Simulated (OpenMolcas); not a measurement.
**I2 (iodine): a chain of runs**

Wanted: a single-point energy (HF/ANO-RCC-VDZ), then the energy (CASSCF(10,10)/ANO-RCC-VDZ), then the energy (CASPT2(10,10)/ANO-RCC-VDZ) of I2 (iodine). 

Program for the calculation: OpenMolcas 26.06.

### 1 Starting point

I2 has 2 atoms, charge 0, and is taken as a singlet. As SMILES, `II`. The coordinates come from a GFN2-xTB relaxation.

Bond lengths: I1–I2 2.665 Å.

### 2 The energy at HF/ANO-RCC-VDZ (DKH2) (run 1)

The input, mol.xyz:

```xyz
2

I      0.000000     0.000000     0.000000
I      0.000000     0.000000     2.665010
```

The input, step1.input:

```
&gateway
 coord = mol.xyz
 basis = ANO-RCC-VDZ
 group = NoSym

&seward

&scf
 prorbitals = 0
```

Started as:

```bash
$ export MOLCAS_MEM=1860
$ pymolcas step1.input > step1.log
```

The program printed, cut to the lines that bear on the results:

```text
--- Start Module: gateway ---
[...]
--- Stop Module: gateway /rc=_RC_ALL_IS_WELL_ ---
--- Start Module: seward ---
[...]
      Basis functions           62
--- Stop Module: seward /rc=_RC_ALL_IS_WELL_ ---
[...]
--- Start Module: scf ---
[...]
       Convergence after   7 Iterations
[...]
::    Total SCF energy                             -14221.7062908637
[...]
      Total spin, S                                     0.0000000000
[...]
      Total electronic charge=  106.000000
      Total            charge=   -0.000000
[...]
      Dipole Moment (debye):
      Origin of the operator (angstrom)=    0.0000    0.0000    1.3325
                   X= -4.7933E-10               Y= -1.9632E-11               Z=  1.8640E-09           Total=  1.9247E-09
      Quadrupole Moment (debye*angstrom):
[...]
--- Stop Module: scf /rc=_RC_ALL_IS_WELL_ ---
[...]
```

It took 12 s on 1 thread of Arm Neoverse N1, shared host; peak memory 0.42 GiB.

### 3 The energy at CASSCF(10,10)/ANO-RCC-VDZ (DKH2) (run 2)

mol.xyz is that of step 2.

The input, step2.inp:

```
&GATEWAY
Coord=mol.xyz
Basis=ANO-RCC-VDZ
Group=NoSym
&SEWARD
&RASSCF
FileOrb=$CurrDir/step1.ScfOrb
Spin=1
Nactel=10 0 0
Inactive=48
Ras2=10
OrbListing=Nothing
OrbAppear=Compact
```

Started as:

```bash
$ export MOLCAS_MEM=1860
$ pymolcas step2.inp > step2.log
```

The program printed, cut to the lines that bear on the results:

```text
--- Start Module: gateway ---
[...]
--- Stop Module: gateway /rc=_RC_ALL_IS_WELL_ ---
--- Start Module: seward ---
[...]
      Basis functions           62
--- Stop Module: seward /rc=_RC_ALL_IS_WELL_ ---
[...]
--- Start Module: rasscf ---
[...]
      Number of active orbitals                 10
[...]
      Spin quantum number                      0.0
[...]
      Active orbitals                           10
[...]
      Number of CSFs                         19404
[...]
      Number of root(s) required                 1
[...]
      Convergence after  9 iterations
[...]
      printout of CI-coefficients larger than  0.05 for root  1
      energy=  -14221.739263
      conf/sym  1111111111     Coeff  Weight
             1  2222200000   0.97746 0.95543
           237  0222220000  -0.17760 0.03154
      Natural orbitals and occupation numbers for root  1
      sym 1:   1.929493   1.998096   1.998096   1.992317   1.992317   0.076094   0.005732   0.005732   0.000824   0.001298
      ************************************************************************************************************************
      *                                                    Final results                                                     *
[...]
::    RASSCF root number  1 Total energy: -14221.73926262
[...]
      Total electronic charge=  106.000000
      Total            charge=   -0.000000
[...]
      Dipole Moment (debye):
      Origin of the operator (angstrom)=    0.0000    0.0000    1.3325
                   X= -7.0118E-09               Y=  1.0960E-09               Z=  1.8712E-09           Total=  7.3395E-09
      Quadrupole Moment (debye*angstrom):
[...]
--- Stop Module: rasscf /rc=_RC_ALL_IS_WELL_ ---
[...]
```

Run time: 15 s. Hardware: 1 thread of Arm Neoverse N1, shared host; peak memory 0.42 GiB.

### 4 The energy at CASPT2(10,10)/ANO-RCC-VDZ (DKH2, ipea shift 0.25 Eh, pt2 variant SS) (run 3)

mol.xyz is that of step 3.

The input, step3.inp:

```
* I2 CASPT2

&GATEWAY
 Coord = mol.xyz
 Basis = ANO-RCC-VDZ
 Group = NoSym

&SEWARD

&RASSCF
 FileOrb = $CurrDir/step2.RasOrb
 Spin = 1
 Nactel = 10 0 0
 Inactive = 48
 Ras2 = 10
 OrbListing = Nothing
 OrbAppear = Compact

&CASPT2
 Imaginary = 0.2
```

Started as:

```bash
$ export MOLCAS_MEM=1860
$ pymolcas step3.inp > step3.log
```

The program printed, cut to the lines that bear on the results:

```text
--- Start Module: gateway ---
[...]
--- Stop Module: gateway /rc=_RC_ALL_IS_WELL_ ---
[...]
      Basis functions           62
[...]
--- Start Module: rasscf ---
[...]
      Number of active orbitals                 10
[...]
      Spin quantum number                      0.0
[...]
      Active orbitals                           10
[...]
      Number of CSFs                         19404
[...]
      Number of root(s) required                 1
[...]
      Convergence after  5 iterations
[...]
      printout of CI-coefficients larger than  0.05 for root  1
      energy=  -14221.739263
      conf/sym  1111111111     Coeff  Weight
             1  2222200000   0.97746 0.95543
           237  0222220000  -0.17761 0.03154
      Natural orbitals and occupation numbers for root  1
      sym 1:   1.929490   1.998096   1.998096   1.992317   1.992317   0.076096   0.005732   0.005732   0.000824   0.001298
      ************************************************************************************************************************
      *                                                    Final results                                                     *
[...]
::    RASSCF root number  1 Total energy: -14221.73926262
[...]
      Total electronic charge=  106.000000
      Total            charge=   -0.000000
[...]
      Dipole Moment (debye):
      Origin of the operator (angstrom)=    0.0000    0.0000    1.3325
                   X= -3.2370E-07               Y=  5.5227E-08               Z=  3.0884E-09           Total=  3.2839E-07
      Quadrupole Moment (debye*angstrom):
[...]
--- Stop Module: rasscf /rc=_RC_ALL_IS_WELL_ ---
[...]
--- Start Module: caspt2 ---
[...]
      E2 (Variational):          -0.0329256022
      Total energy:          -14221.7721882254
[...]
      Reference weight:           0.98594
[...]
::    CASPT2 Root  1     Total energy: -14221.77218823
[...]
--- Stop Module: caspt2 /rc=_RC_ALL_IS_WELL_ ---
[...]
```

It took 25 s on 1 thread of Arm Neoverse N1, shared host; peak memory 0.42 GiB.

### 5 Results

| quantity | value |
| --- | --- |
| run 1, HF/ANO-RCC-VDZ: total energy | -14221.70629 Eh |
| run 1, HF/ANO-RCC-VDZ: dipole moment | 0.00 D |
| run 1, HF/ANO-RCC-VDZ: HOMO energy | -10.14 eV |
| run 1, HF/ANO-RCC-VDZ: LUMO energy | -0.98 eV |
| run 1, HF/ANO-RCC-VDZ: HOMO–LUMO gap | 9.16 eV |
| run 2, CASSCF(10,10)/ANO-RCC-VDZ: total energy | -14221.73926 Eh |
| run 2, CASSCF(10,10)/ANO-RCC-VDZ: dipole moment (CASSCF density) | 0.00 D |
| run 3, CASPT2(10,10)/ANO-RCC-VDZ: total energy | -14221.77219 Eh |
| run 3, CASPT2(10,10)/ANO-RCC-VDZ: dipole moment (CASSCF density) | 0.00 D |
